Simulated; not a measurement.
# SnW2: from a guess to a relaxed structure, part 2 of 3

Aim: relax a trial structure of SnW2 and see where it ends.

DFT PBE, scalar-relativistic, plane waves, PAW. The steps go on from the part before.

### Step 4. Final relaxation

The end of the coarse run is made exact in the group found at a tolerance of 0.06 Å and reduced to its primitive cell.

File input.yaml:

```yaml
crystal:
  lattice:
    - [4.2534384505, 0.0, 0.0]
    - [0.0, 4.2534384505, 0.0]
    - [0.0, 0.0, 6.6138718454]
  atoms:
    - { symbol: Sn, position: [0.5, 0.0, 0.3284276646] }
    - { symbol: Sn, position: [0.0, 0.5, 0.6715723354] }
    - { symbol: W, position: [0.0, 0.0, 0.0] }
    - { symbol: W, position: [0.5, 0.5, 0.0] }
    - { symbol: W, position: [0.5, 0.0, 0.7600555256] }
    - { symbol: W, position: [0.0, 0.5, 0.2399444744] }
basis:
  ecutwfc: 420
kpoints:
  mp_grid: { grid: [10, 10, 6] }
hamiltonian:
  xc: pbe
scf:
  occupations: { method: gaussian, width: 0.1 }
output:
  forces: true
  stress: true
  eigenvalues: true
  write_density: true
  write_potential: true
  elf: true
  volumetric_format: npy
relax:
  adjacent_minimum: "off"
  f_tol: 0.01
  max_steps: 80
  cell: { stress_tol: 0.05 }
```

Run with:

```bash
$ dft run input.yaml --threads 1 --pin off --max-ram 2560MiB --backend cpu --events-out ev --progress --plain --runs-dir out
```

The program printed:

```text
Warning: RAYON_NUM_THREADS=1 ignored (pool sized by the plan → 1); use --threads N
Engine: dft, aarch64-unknown-linux-gnu
Pseudopotentials: kind: paw
Pseudopotential: Sn, paw, valence charge 14, recommended cutoff 420 eV (normal), Sn.paw
Pseudopotential: W, paw, valence charge 14, recommended cutoff 420 eV (normal), W.paw
Functional definition: PBE
  parameter kappa = 0.804
  parameter beta = 0.06672455060314922
  exchange = pbe_x(kappa = kappa, mu = beta*pi^2/3)
  correlation = pbe_c(beta = beta)
Crystal: 6 atoms, lattice volume = 119.656 Å³
Basis set: ecut = 420 eV, 2319 PW (Γ), exchange–correlation on 60×60×90 points (8 copies of the dense FFT grid, shifted against one another)
Bands: 51, of which v1, the nominal top of the filled ones, is band 42 counted from 1 (41 counted from 0)
Symmetry: 16 space group operations
Space group: P4/nmm (ITA 129), of the structure as read, at distance tolerance 4.9e-5 Å
k-points: 84 of 600
Non-local potential: Sn, projectors of the file, l = 0: 2, l = 1: 2, l = 2: 2, l = 3: 2
Non-local potential: W, projectors of the file, l = 0: 3, l = 1: 2, l = 2: 2, l = 3: 1
PAW form: soft (Blöchl's): semilocal exchange-correlation on the pseudo side does not see the compensation charge
PAW one-centre angular grid: Sn, 590 points (default); XC on 64 Gauss nodes
PAW one-centre angular grid: W, 590 points (default); XC on 64 Gauss nodes
Initial density: superposition of atomic densities (neutral atoms: chi_scale 0, normalization atom), corrected by the library's trained network
Initial wavefunctions: pseudopotential atomic-orbital guess
Functional: x = pbe(κ = 0.804, μ = 0.2195149727645171), c = pbe(β = 0.06672455060314922)
SCF iter   1: F=—  HF=-53584.970977 eV  |F-HF|=—  |Δ(HF+E_count)|=         —  Δρ=8.46e-3  dr2=1.38e-1  ethr=1.77e-3  ⟨swp⟩=6.0  Hψ=15902  notcnv=0
preconditioner: auto → Kerker (q_TF=auto, 2.572 Å⁻¹)  [metal: Δε(μ)=0.015 eV  Ē_g=12.249 eV  σ=0.100 eV  W_gap=0.08  n_scr=36 (ndim 8)  ℏωp=24.5 eV  f_vac=0.000  D(μ)=3.99/eV (n_scr^D=36)]
SCF iter   2: F=—  HF=-53584.959726 eV  |F-HF|=—  |Δ(HF+E_count)|=   1.13e-2  Δρ=4.72e-3  dr2=4.28e-2  ethr=1.65e-4  ⟨swp⟩=1.0  Hψ=4958  notcnv=0
SCF iter   3: F=—  HF=-53584.954372 eV  |F-HF|=—  |Δ(HF+E_count)|=   5.35e-3  Δρ=6.03e-4  dr2=7.98e-4  ethr=5.09e-5  ⟨swp⟩=2.0  Hψ=5033  notcnv=0
SCF iter   4: F=—  HF=-53584.954278 eV  |F-HF|=—  |Δ(HF+E_count)|=   9.45e-5  Δρ=1.72e-4  dr2=6.75e-5  ethr=9.50e-7  ⟨swp⟩=2.0  Hψ=5514  notcnv=0
SCF iter   5: F=—  HF=-53584.954200 eV  |F-HF|=—  |Δ(HF+E_count)|=   7.74e-5  Δρ=6.86e-5  dr2=1.03e-5  ethr=8.04e-8  ⟨swp⟩=2.0  Hψ=6055  notcnv=0
SCF iter   6: F=—  HF=-53584.954201 eV  |F-HF|=—  |Δ(HF+E_count)|=   6.43e-7  Δρ=2.37e-5  dr2=1.33e-6  ethr=1.22e-8  ⟨swp⟩=2.1  Hψ=5787  notcnv=0
SCF iter   7: F=-53584.954201 eV  HF=-53584.954201 eV  |F-HF|=1.58e-8  |Δ(HF+E_count)|=   1.60e-7  Δρ=6.36e-6  dr2=8.10e-8  ethr=1.19e-10  ⟨swp⟩=13.0  Hψ=31444  notcnv=0
SCF 1 converged in 7 iterations: F = -53584.954201 eV  dr2 = 8.10e-8
relax step   1: F+E_penalty+E_count = -53584.95420115 eV  Δ(F+E_penalty+E_count) = +0.000e0 eV  max|allowed force component| = 2.349e-1 eV/Å  Δτ_max = 0.0000 Å  P = -0.040 GPa  Ω = 119.656 Å³  (7 SCF iters, dr2 threshold 1.00e-7 eV, accepted)
Crystal: 6 atoms, lattice volume = 120.777 Å³
Basis set: ecut = 420 eV, 2301 PW (Γ), exchange–correlation on 60×60×90 points (8 copies of the dense FFT grid, shifted against one another)
Initial density: handed on by an earlier stage of this run
Initial wavefunctions: those handed on with the density
iter 1 solved again at ethr=2.90e-4 eV; its pass at ethr=3.10e-3 eV (dr2=2.44e-1 eV) is discarded
SCF iter   1: F=—  HF=-53584.976791 eV  |F-HF|=—  |Δ(HF+E_count)|=         —  Δρ=7.92e-3  dr2=2.45e-1  ethr=2.90e-4  ⟨swp⟩=1.0  Hψ=19714  notcnv=0
preconditioner: auto → Kerker (q_TF=auto, 2.568 Å⁻¹)  [metal: Δε(μ)=0.020 eV  Ē_g=12.205 eV  σ=0.100 eV  W_gap=0.11  n_scr=36 (ndim 8)  ℏωp=24.4 eV  f_vac=0.000  D(μ)=4.18/eV (n_scr^D=36)]
SCF iter   2: F=—  HF=-53584.960548 eV  |F-HF|=—  |Δ(HF+E_count)|=   1.62e-2  Δρ=4.06e-3  dr2=7.16e-2  ethr=2.90e-4  ⟨swp⟩=1.0  Hψ=4284  notcnv=0
SCF iter   3: F=—  HF=-53584.953792 eV  |F-HF|=—  |Δ(HF+E_count)|=   6.76e-3  Δρ=4.45e-4  dr2=1.22e-3  ethr=8.52e-5  ⟨swp⟩=1.5  Hψ=4380  notcnv=0
SCF iter   4: F=—  HF=-53584.953646 eV  |F-HF|=—  |Δ(HF+E_count)|=   1.47e-4  Δρ=1.94e-4  dr2=1.14e-4  ethr=1.46e-6  ⟨swp⟩=2.0  Hψ=5501  notcnv=0
SCF iter   5: F=—  HF=-53584.953570 eV  |F-HF|=—  |Δ(HF+E_count)|=   7.54e-5  Δρ=6.62e-5  dr2=1.17e-5  ethr=1.35e-7  ⟨swp⟩=2.0  Hψ=6239  notcnv=0
SCF iter   6: F=—  HF=-53584.953570 eV  |F-HF|=—  |Δ(HF+E_count)|=   4.11e-7  Δρ=1.87e-5  dr2=6.29e-7  ethr=1.39e-8  ⟨swp⟩=2.0  Hψ=5627  notcnv=0
SCF iter   7: F=-53584.953570 eV  HF=-53584.953570 eV  |F-HF|=1.65e-8  |Δ(HF+E_count)|=   2.74e-7  Δρ=5.10e-6  dr2=3.99e-8  ethr=7.14e-10  ⟨swp⟩=11.8  Hψ=30905  notcnv=0
SCF 2 converged in 7 iterations: F = -53584.953570 eV  dr2 = 3.99e-8
relax step   2: F+E_penalty+E_count = -53584.95357011 eV  Δ(F+E_penalty+E_count) = +6.310e-4 eV  max|allowed force component| = 2.728e-1 eV/Å  Δτ_max = 0.0384 Å  P = +0.253 GPa  Ω = 120.777 Å³  energy of the carried Pulay correction = -4.080e-4 eV  (7 SCF iters, dr2 threshold 6.00e-7 eV, rejected (line search))
Crystal: 6 atoms, lattice volume = 120.327 Å³
Basis set: ecut = 420 eV, 2303 PW (Γ), exchange–correlation on 60×60×90 points (8 copies of the dense FFT grid, shifted against one another)
iter 1 solved again at ethr=7.61e-5 eV; its pass at ethr=3.10e-3 eV (dr2=6.39e-2 eV) is discarded
SCF iter   1: F=—  HF=-53584.967772 eV  |F-HF|=—  |Δ(HF+E_count)|=         —  Δρ=3.96e-3  dr2=6.27e-2  ethr=7.61e-5  ⟨swp⟩=1.1  Hψ=15763  notcnv=0
preconditioner: auto → Kerker (q_TF=auto, 2.570 Å⁻¹)  [metal: Δε(μ)=0.012 eV  Ē_g=12.202 eV  σ=0.100 eV  W_gap=0.07  n_scr=36 (ndim 8)  ℏωp=24.4 eV  f_vac=0.000  D(μ)=4.26/eV (n_scr^D=36)]
SCF iter   2: F=—  HF=-53584.963578 eV  |F-HF|=—  |Δ(HF+E_count)|=   4.19e-3  Δρ=2.04e-3  dr2=1.85e-2  ethr=7.46e-5  ⟨swp⟩=1.0  Hψ=4284  notcnv=0
SCF iter   3: F=—  HF=-53584.961869 eV  |F-HF|=—  |Δ(HF+E_count)|=   1.71e-3  Δρ=2.24e-4  dr2=2.31e-4  ethr=2.21e-5  ⟨swp⟩=1.7  Hψ=4418  notcnv=0
SCF iter   4: F=—  HF=-53584.961856 eV  |F-HF|=—  |Δ(HF+E_count)|=   1.24e-5  Δρ=8.90e-5  dr2=2.12e-5  ethr=2.75e-7  ⟨swp⟩=2.0  Hψ=5550  notcnv=0
SCF iter   5: F=—  HF=-53584.961792 eV  |F-HF|=—  |Δ(HF+E_count)|=   6.39e-5  Δρ=2.96e-5  dr2=3.00e-6  ethr=2.53e-8  ⟨swp⟩=2.0  Hψ=6110  notcnv=0
SCF iter   6: F=—  HF=-53584.961791 eV  |F-HF|=—  |Δ(HF+E_count)|=   1.05e-6  Δρ=9.05e-6  dr2=1.32e-7  ethr=3.57e-9  ⟨swp⟩=2.0  Hψ=5590  notcnv=0
SCF iter   7: F=—  HF=-53584.961791 eV  |F-HF|=—  |Δ(HF+E_count)|=   4.75e-8  Δρ=2.73e-6  dr2=1.12e-8  ethr=1.57e-10  ⟨swp⟩=2.0  Hψ=6471  notcnv=0
SCF iter   8: F=—  HF=-53584.961791 eV  |F-HF|=—  |Δ(HF+E_count)|=   5.96e-9  Δρ=1.03e-6  dr2=1.56e-9  ethr=1.34e-11  ⟨swp⟩=2.0  Hψ=6470  notcnv=0
SCF iter   9: F=—  HF=-53584.961791 eV  |F-HF|=—  |Δ(HF+E_count)|=  3.35e-10  Δρ=2.66e-7  dr2=9.41e-11  ethr=1.86e-12  ⟨swp⟩=2.0  Hψ=6477  notcnv=0
SCF iter  10: F=-53584.961791 eV  HF=-53584.961791 eV  |F-HF|=0.00e0  |Δ(HF+E_count)|=  1.46e-11  Δρ=6.88e-8  dr2=4.53e-12  ethr=1.00e-12  ⟨swp⟩=6.5  Hψ=18761  notcnv=0
the search or the solves at the SCF's close seem to have found levels that the self-consistency loop had missed (the run counts 1). By its estimate they hold under 1e-12 electrons; where the run keeps them, the occupations were computed again with them
SCF 3 converged in 10 iterations: F = -53584.961791 eV  dr2 = 4.53e-12
relax step   3: F+E_penalty+E_count = -53584.96179126 eV  Δ(F+E_penalty+E_count) = -7.590e-3 eV  max|allowed force component| = 7.066e-3 eV/Å  Δτ_max = 0.0183 Å  P = -0.082 GPa  Ω = 120.327 Å³  energy of the carried Pulay correction = -2.448e-4 eV  (10 SCF iters, accepted)
[... 12 lines left out ...]
relax step   4: F+E_penalty+E_count = -53584.96185074 eV  Δ(F+E_penalty+E_count) = -5.948e-5 eV  max|allowed force component| = 8.232e-3 eV/Å  Δτ_max = 0.0006 Å  P = +0.050 GPa  Ω = 120.256 Å³  energy of the carried Pulay correction = -2.188e-4 eV  (6 SCF iters, dr2 threshold 6.49e-8 eV, accepted)
[... 12 lines left out ...]
relax step   5: F+E_penalty+E_count = -53584.96184771 eV  Δ(F+E_penalty+E_count) = +3.030e-6 eV  max|allowed force component| = 7.879e-4 eV/Å  Δτ_max = 0.0003 Å  P = -0.003 GPa  Ω = 120.285 Å³  energy of the carried Pulay correction = -2.294e-4 eV  (6 SCF iters, accepted)
Initial wavefunctions: pseudopotential atomic-orbital guess (no wavefunctions were taken with the density)
iter 1 solved again at ethr=4.52e-8 eV; its pass at ethr=3.10e-3 eV (dr2=3.79e-5 eV) is discarded
SCF iter   1: F=—  HF=-53584.962121 eV  |F-HF|=—  |Δ(HF+E_count)|=         —  Δρ=6.48e-5  dr2=1.44e-7  ethr=4.52e-8  ⟨swp⟩=4.0  Hψ=28205  notcnv=0
SCF iter   2: F=—  HF=-53584.962075 eV  |F-HF|=—  |Δ(HF+E_count)|=   4.67e-5  Δρ=3.30e-5  dr2=3.81e-8  ethr=1.72e-10  ⟨swp⟩=2.4  Hψ=7787  notcnv=0
SCF iter   3: F=—  HF=-53584.962079 eV  |F-HF|=—  |Δ(HF+E_count)|=   4.32e-6  Δρ=6.59e-7  dr2=1.90e-10  ethr=4.53e-11  ⟨swp⟩=2.0  Hψ=7831  notcnv=0
iter 4 did not close the SCF: its close was put off for the readings that it lacked (scf_convergence_deferred on its scf_iter line)
SCF iter   4: F=-53584.962079 eV  HF=-53584.962079 eV  |F-HF|=2.18e-11  |Δ(HF+E_count)|=  2.33e-10  Δρ=2.01e-7  dr2=2.31e-11  ethr=1.00e-12  ⟨swp⟩=1.0  Hψ=4285  notcnv=0
iter 5 did not close the SCF: its close was put off for the readings that it lacked (scf_convergence_deferred on its scf_iter line)
SCF iter   5: F=-53584.962079 eV  HF=-53584.962079 eV  |F-HF|=1.46e-11  |Δ(HF+E_count)|=  5.82e-11  Δρ=1.89e-8  dr2=5.24e-13  ethr=1.00e-12  ⟨swp⟩=1.0  Hψ=4284  notcnv=0
iter 6 did not close the SCF: its close was put off for the readings that it lacked (scf_convergence_deferred on its scf_iter line)
SCF iter   6: F=-53584.962079 eV  HF=-53584.962079 eV  |F-HF|=7.28e-12  |Δ(HF+E_count)|=  1.46e-11  Δρ=5.28e-9  dr2=5.08e-14  ethr=1.00e-12  ⟨swp⟩=1.0  Hψ=4284  notcnv=0
iter 7 did not close the SCF: its close was put off for the readings that it lacked (scf_convergence_deferred on its scf_iter line)
SCF iter   7: F=-53584.962079 eV  HF=-53584.962079 eV  |F-HF|=0.00e0  |Δ(HF+E_count)|=  7.28e-12  Δρ=1.85e-9  dr2=7.01e-15  ethr=1.00e-12  ⟨swp⟩=1.0  Hψ=4284  notcnv=0
SCF iter   8: F=-53584.962079 eV  HF=-53584.962079 eV  |F-HF|=1.46e-11  |Δ(HF+E_count)|=  1.46e-11  Δρ=7.09e-10  dr2=1.20e-15  ethr=1.00e-12  ⟨swp⟩=3.1  Hψ=12410  notcnv=0
SCF 6 converged in 8 iterations: F = -53584.962079 eV  dr2 = 1.20e-15
relax step   6: F+E_penalty+E_count = -53584.96207909 eV  Δ(F+E_penalty+E_count) = -2.314e-4 eV  max|allowed force component| = 8.301e-4 eV/Å  Δτ_max = 0.0000 Å  P = -0.003 GPa  Ω = 120.285 Å³  stress off target by 4.26e-3 GPa  SCF on the basis re-selected at this cell (its energy is not comparable with the rows above)  (8 SCF iters)
basis re-selected at this cell: Δ(F+E_penalty+E_count) = -2.314e-4 eV, ΔP = +0.000 GPa vs the last step (what re-selecting the basis moved, of the pressure what is left beyond the Pulay correction that the steps carried, after the strain that the cell walked since its last selection, with what the two solves' SCF thresholds leave and, on support functions, any second-order correction that the steps lacked; it is no measure of the basis error at this ecutwfc). This SCF's stress stands 4.26e-3 GPa from its target on what of the cell is left free (relax.cell.stress_tol is 5.00e-2 GPa) and its largest allowed force component is 8.30e-4 eV/Å (relax.f_tol is 1.00e-2 eV/Å): within both
SCF converged after 8 iterations
Free energy (F): -53584.962079 eV
Harris-Foulkes:  -53584.962079 eV  (|F-HF|=1.46e-11)
Internal energy: -53584.940552 eV  (E = F + TS)
E sigma→0 (E₀):  -53584.951315 eV
Entropy (-TS):   -0.021527 eV (-3.588 meV/atom)
Fermi energy:    16.657236 eV
--- Per-component energies (eV) ---
  E_band       = -642.444284
  E_kinetic    = 2172.667425
  E_local      = -5088.764451  (includes V_loc(G=0)·N_el)
  E_nonlocal   = -55.635387
  E_hartree    = 2346.089951
  E_xc         = -1828.783115
  E_vxc        = -1142.619879  (∫ρ·V_xc dr)
  E_paw        = -42529.146020  (= ΣΔE_a)
  E_vpaw       = -1220.271663  (= ΣTr[D̂ρ^β])
  E_aug_tail   = -0.000235  (compensation charges beyond the density's cutoff)
  E_ewald      = -8601.368721
  E_smearing   = -0.021527  (= −TS)
  E_closure    = -0.000000  (closes the sum)
  Σ components = -53584.962079   (vs F -53584.962079, Δ=0.00e0)
--- Forces (eV/Å), atoms counted from 1 ---
  atom   1  Sn     0.00000000     0.00000000    -0.00083014
  atom   2  Sn     0.00000000     0.00000000     0.00083014
  atom   3  W      0.00000000     0.00000000     0.00000000
  atom   4  W      0.00000000     0.00000000    -0.00000000
  atom   5  W      0.00000000     0.00000000    -0.00075170
  atom   6  W      0.00000000     0.00000000     0.00075170
  max |Σ_I F_I| component: 8.32e-17 eV/Å
--- Stress (GPa, compression-positive) ---
       -0.001917       0.000000       0.000000
        0.000000      -0.001917       0.000000
        0.000000       0.000000      -0.004263
  P = ⅓ Tr σ = -0.0027 GPa (-0.027 kbar)
--- Band table (eV; the first three rows and the last of 84) ---
  k-point 0: bands = ["-57.2417", "-57.1543", "-57.0924", "-57.0382", "-21.9326", "-21.9326", "-21.7915", "-21.6288", "-21.6288", "-21.4499", "-21.4162", "-21.1361", "-21.0445", "-21.0445", "-21.0348", "-21.0348", "-4.6782", "-4.6619", "-4.6612", "-4.6527", "-4.6460", "-4.6460", "-4.6443", "-4.6387", "-4.6192", "-4.6192", "6.2324", "8.6832", "11.0016", "12.4557", "12.6368", "13.1424", "13.2979", "13.4382", "13.4382", "14.6450", "14.6450", "15.1341", "16.0121", "16.1779", "16.1779", "16.3430", "17.0905", "17.0905", "18.0712", "18.0712", "18.2276", "18.6691", "18.7952", "19.1628", "20.0105"]
  k-point 1: bands = ["-57.2417", "-57.1543", "-57.0924", "-57.0382", "-21.9326", "-21.9326", "-21.7915", "-21.6289", "-21.6289", "-21.4500", "-21.4156", "-21.1368", "-21.0444", "-21.0444", "-21.0349", "-21.0349", "-4.6780", "-4.6611", "-4.6602", "-4.6528", "-4.6469", "-4.6469", "-4.6436", "-4.6397", "-4.6185", "-4.6185", "6.3496", "8.4501", "10.9473", "12.2928", "12.6389", "13.1784", "13.4543", "13.4543", "13.7316", "14.7151", "14.7151", "15.0658", "15.8916", "15.9937", "15.9937", "16.3141", "16.9423", "16.9423", "18.2696", "18.3841", "18.3841", "18.4315", "19.1123", "19.5077", "20.0418"]
  k-point 2: bands = ["-57.2417", "-57.1543", "-57.0924", "-57.0382", "-21.9325", "-21.9325", "-21.7916", "-21.6292", "-21.6292", "-21.4500", "-21.4145", "-21.1381", "-21.0441", "-21.0441", "-21.0350", "-21.0350", "-4.6776", "-4.6593", "-4.6577", "-4.6532", "-4.6484", "-4.6484", "-4.6422", "-4.6421", "-4.6171", "-4.6171", "6.6923", "7.8764", "11.0439", "11.8769", "12.6433", "13.2580", "13.4889", "13.4889", "14.5480", "14.9044", "14.9044", "14.9230", "15.6378", "15.6378", "15.7069", "16.2594", "16.7056", "16.7056", "18.3508", "18.4967", "18.9443", "18.9443", "19.0297", "19.7304", "20.0889"]
  k-point 83: bands = ["-57.1713", "-57.1713", "-57.0923", "-57.0923", "-21.9809", "-21.9809", "-21.8745", "-21.8745", "-21.3854", "-21.3854", "-21.2563", "-21.2563", "-21.0661", "-21.0661", "-20.9803", "-20.9803", "-4.6742", "-4.6742", "-4.6520", "-4.6520", "-4.6388", "-4.6388", "-4.6254", "-4.6254", "-4.6199", "-4.6199", "8.7464", "8.7464", "11.5863", "11.5863", "12.7489", "12.7489", "13.1463", "13.1463", "13.9245", "13.9245", "14.1724", "14.1724", "15.2244", "15.2244", "15.4357", "15.4357", "17.4194", "17.4194", "17.7858", "17.7858", "18.5668", "18.5668", "18.8315", "18.8315", "20.2947"]
--- Relaxed structure (5 steps of the walk, 4 accepted, 1 SCFs on fresh bases) ---
  F+E_penalty+E_count = -53584.96207909 eV   max|allowed force component| = 8.301e-4 eV/Å   (the final SCF, on the basis selected at the relaxed cell)
  cell:  # Å, volume = 120.2852 Å³
    - [4.273973430389561, 1.6623990347353104e-34, 0.0]
    - [1.6623990347353104e-34, 4.273973430389561, 0.0]
    - [0.0, 0.0, 6.584891821611974]
  atoms:
    - { symbol: Sn, position: [0.5, 4.421813041857114e-38, 0.3256996345308772] }
    - { symbol: Sn, position: [5.092454686538557e-36, 0.5, 0.6743003654691226] }
    - { symbol: W, position: [-2.2919730933625045e-36, 4.4218130418569224e-38, -2.7321418724887437e-21] }
    - { symbol: W, position: [0.5, 0.5, -2.7321418724887437e-21] }
    - { symbol: W, position: [0.5, -4.421813041856847e-38, 0.7627821002504603] }
    - { symbol: W, position: [-2.689936267129624e-36, 0.5, 0.23721789974953977] }
```

Wall time 3.6 min (1 thread of Arm Neoverse V1, shared host); peak memory 0.63 GiB.

Relaxation path:

| step | E - E(step 1) (eV/cell) | largest force component (eV/Å) | pressure (GPa) | volume (Å³) |
| --- | --- | --- | --- | --- |
| 1 | 0.0000 | 0.2349 | -0.04 | 119.66 |
| 2 | 0.0006 | 0.2728 | 0.25 | 120.78 |
| 3 | -0.0076 | 0.0071 | -0.08 | 120.33 |
| 4 | -0.0076 | 0.0082 | 0.05 | 120.26 |
| 5 | -0.0076 | 0.0008 | 0.00 | 120.29 |
| 6 | -0.0079 | 0.0008 | 0.00 | 120.29 |

Step 1 is the start. Step 6 repeats the geometry before it on a plane-wave basis chosen anew for that cell, so its energy need not be comparable with the rows above. Step 2 was tried and not accepted.

|  | before | after | change |
| --- | --- | --- | --- |
| a (Å) | 4.253 | 4.274 | +0.5 % |
| b (Å) | 4.253 | 4.274 | +0.5 % |
| c (Å) | 6.614 | 6.585 | -0.4 % |
| volume (Å³/atom) | 19.94 | 20.05 | +0.5 % |
| shortest distance (Å) | 2.654 | 2.647 | -0.2 % |
| space group (0.01 Å) | P4/nmm | P4/nmm | same |

The run keeps the 16 symmetry operations of the start, so it could not have lowered the symmetry.

Density in a lattice plane of the grid's cell (edges 4.27 and 6.58 Å, at 0.000 of the third edge), which holds Sn and W.

Ten even steps from ' ' (0.04 e/Å³) to '@' (14.43 e/Å³):
```
----::                      ::--
::....                      ....
            ..::::::..          
          ..::------::..        
          ..::--::--::..        
            ::------::          
              ......            
                                
                                
                                
                                
            ..::--::..          
            ::**@@**::          
            ::##@@##::          
            ..::--::..          
                                
                                
::..                          ..
----::                      ::--
::--::..                  ..::--
```
Columns run along the first of these edges and rows up along the second, over one cell in 16 and 20 even steps from the bottom left corner. Atoms in the plane (fractional): Sn at (0.50, 0.33), W at (1.00, 1.00), W at (0.50, 0.76).

ELF in the same plane.

Ten even steps from '0' (0.00) to '9' (0.74):
```
5786464212464687
8764654333456467
3336657999756633
2356579636975653
4454479404974454
3443369979963344
2222235676532222
1112223333322211
0012356666653210
0012566666665210
0013554444455310
1124443101344421
2234431000134432
3444431000134444
4455432101234554
2334433333334433
3222343333343222
8863223333322368
5896223333322698
0397344434443793
```
Columns run along the first of these edges and rows up along the second, over one cell in 16 and 20 even steps from the bottom left corner. Atoms in the plane (fractional): Sn at (0.50, 0.33), W at (1.00, 1.00), W at (0.50, 0.76).

Both are smooth fields of the valence electrons: close to the nuclei they are not physical.

Maxima of ELF outside the ion cores: 0.56 on the Sn–W line, 1.3 Å from Sn; 0.55 between the atoms, 1.6 Å from W; 0.51 on the W–W line, 1.3 Å from W.

(Continued in part 3 of 3.)
